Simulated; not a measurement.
# ZrSiRu (database structure): how the settings move a single-point run

Aim: see which settings change the result for ZrSiRu (database structure), by how much, and at what cost.

Method: reference: DFT r2SCAN, plane waves, PAW, scalar-relativistic, no spin polarisation.

### 1 The system as given

It takes space group P-62m (No. 189, hexagonal). The conventional cell has a = 6.738 Å, b = 6.738 Å, c = 3.702 Å, α = 90.00°, β = 90.00°, γ = 120.00°. Ru (site symmetry m2m) has 4 Si at 2.49 to 2.58 Å as nearest neighbours. Zr (site symmetry m2m) is surrounded by 5 Si at 2.74 to 2.83 Å and 6 Ru at 2.90 to 3.08 Å. Si (site symmetry -62m) is surrounded by 6 Ru at 2.49 Å and 3 Zr at 2.83 Å. Around Si (site symmetry -6) lie 3 Ru at 2.58 Å and 6 Zr at 2.74 Å.

As a file:

```
CELL_PARAMETERS angstrom
3.36915 5.83553 0.00000
-3.36915 5.83553 0.00000
0.00000 0.00000 3.70164
ATOMIC_POSITIONS crystal
Ru 0.24800 0.75200 0.00000
Ru 0.75200 0.00000 0.00000
Ru 0.00000 0.24800 0.00000
Zr 0.58000 0.42000 0.50000
Zr 0.42000 0.00000 0.50000
Zr 0.00000 0.58000 0.50000
Si 0.00000 0.00000 0.50000
Si 0.33330 0.33340 0.00000
Si 0.66670 0.66660 0.00000
```

### 2 Reference

input.yaml reads:

```yaml
crystal:
  lattice:
    - [3.369147, 5.835533, 0.0]
    - [-3.369147, 5.835533, 0.0]
    - [0.0, 0.0, 3.701636]
  atoms:
    - { symbol: Ru, position: [0.248, 0.752, 0.0] }
    - { symbol: Ru, position: [0.752, 0.0, 0.0] }
    - { symbol: Ru, position: [0.0, 0.248, 0.0] }
    - { symbol: Zr, position: [0.58, 0.42, 0.5] }
    - { symbol: Zr, position: [0.42, 0.0, 0.5] }
    - { symbol: Zr, position: [0.0, 0.58, 0.5] }
    - { symbol: Si, position: [0.0, 0.0, 0.5] }
    - { symbol: Si, position: [0.3333, 0.3334, 0.0] }
    - { symbol: Si, position: [0.6667, 0.6666, 0.0] }
  symmetry: { tolerance: 0.0003 }
kpoints:
  mp_grid: { grid: [3, 3, 5], shift: [0, 0, 0] }
magnetization:
  spin_polarized: false
scf:
  occupations: { method: tetrahedron }
hamiltonian:
  pseudopotentials: { kind: paw }
  xc: r2scan
basis:
  ecutwfc: 500
output:
  forces: true
  stress: true
  eigenvalues: true
```

The run is started by

```console
$ dft run input.yaml --threads 1 --pin off --max-ram 2560MiB --backend cpu --events-out ev --progress --plain --runs-dir out
```

### 3 Changed: occupations.method tetrahedron_uncorrected, hubbard.sites [{species: Zr, l: d, u_eff: 6.0}], hubbard.double_counting amf

input.yaml, as its differences from that of step 2:

```diff
@@ -21,3 +21,3 @@
 scf:
-  occupations: { method: tetrahedron }
+  occupations: { method: tetrahedron_uncorrected }
 hamiltonian:
@@ -25,2 +25,3 @@
   xc: r2scan
+  hubbard: { sites: [{ species: Zr, l: d, u_eff: 6.0 }], double_counting: amf }
 basis:
```

### 4 Variant: ecutwfc 40.4 Ry

input.yaml, as its differences from that of step 2:

```diff
@@ -26,3 +26,3 @@
 basis:
-  ecutwfc: 500
+  ecutwfc: "40.4 Ry"
 output:
```

### 5 Changed: xc pbesol

input.yaml, as its differences from that of step 2:

```diff
@@ -24,3 +24,3 @@
   pseudopotentials: { kind: paw }
-  xc: r2scan
+  xc: pbesol
 basis:
```

### 6 Variant: preconditioner none, hubbard.sites [{species: Ru, l: d, u_eff: 2.0}], hubbard.double_counting fll

input.yaml, as its differences from that of step 2:

```diff
@@ -22,2 +22,3 @@
   occupations: { method: tetrahedron }
+  mixing: { preconditioner: none }
 hamiltonian:
@@ -25,2 +26,3 @@
   xc: r2scan
+  hubbard: { sites: [{ species: Ru, l: d, u_eff: 2.0 }], double_counting: fll }
 basis:
```

What does the calculation give? Wanted: for each run, ending; energy change; pressure; gap; force.

The runs gave:

```csv
run,ending,energy change,pressure (GPa),gap (eV),force (eV/Å),cycles,time
reference,converged,0,-3.7,0.00,0.53,8,16 s
"1: occupations.method tetrahedron_uncorrected, hubbard.sites [{species: Zr, l: d, u_eff: 6.0}], hubbard.double_counting amf",converged,-34.3 meV/atom (σ→0) (U changed: no physical gain or loss),-2.9,0.00,0.30,12,24 s
2: ecutwfc 40.4 Ry,converged,-1.0 meV/atom,-3.7,0.00,0.53,8,18 s
3: xc pbesol,converged,not comparable,-7.2,0.00,0.53,7,9.2 s
"4: preconditioner none, hubbard.sites [{species: Ru, l: d, u_eff: 2.0}], hubbard.double_counting fll",converged,+617.4 meV/atom (U changed: no physical gain or loss),-3.9,0.00,0.50,14,31 s
```

Residual by cycle in the longest SCF loop of each run; runs are numbered as in the table. The quantity is the density residual dr2, in eV.

```csv
cycle,reference,run 1,run 2,run 3,run 4
1,0.565,178,0.565,0.0525,152
2,0.0586,20.8,0.0588,0.0192,631
3,0.0291,1.52,0.0292,0.00728,18.6
5,5.8e-4,0.158,5.7e-4,2.8e-5,2.14
6,2.4e-5,0.00335,2.6e-5,1.1e-6,4.18
7,7.5e-7,5.7e-4,6.4e-7,4.5e-8,0.094
8,2.8e-8,3.4e-4,4.9e-8,-,0.0385
9,-,5.1e-5,-,-,0.00782
10,-,3.8e-6,-,-,4.2e-4
12,-,5.3e-8,-,-,2.5e-7
13,-,-,-,-,5.8e-7
14,-,-,-,-,1.6e-8
```

What this shows: «ecutwfc 40.4 Ry» moves the energy by -1.0 meV/atom. A changed U is a change of model: its shifts are not errors of convergence. Of the variants the dearest is «preconditioner none, hubbard.sites [{species: Ru, l: d, u_eff: 2.0}], hubbard.double_counting fll» (31 s), the cheapest «xc pbesol» (9.2 s), on a shared host. The reference has no spin polarisation; with Ru present, a magnetic state may lie lower.

Caveats on the reference run: its mesh is coarse for a cell with so small a gap or none.

Run times: 5 timed runs behind this (inputs of 9 atoms) needed 9.2 to 31 s of wall time each (median 18 s), on one thread of Intel Xeon Platinum 8259CL (Skylake/Cascade Lake). The machines were shared, so the times are rough. The program was a development build.
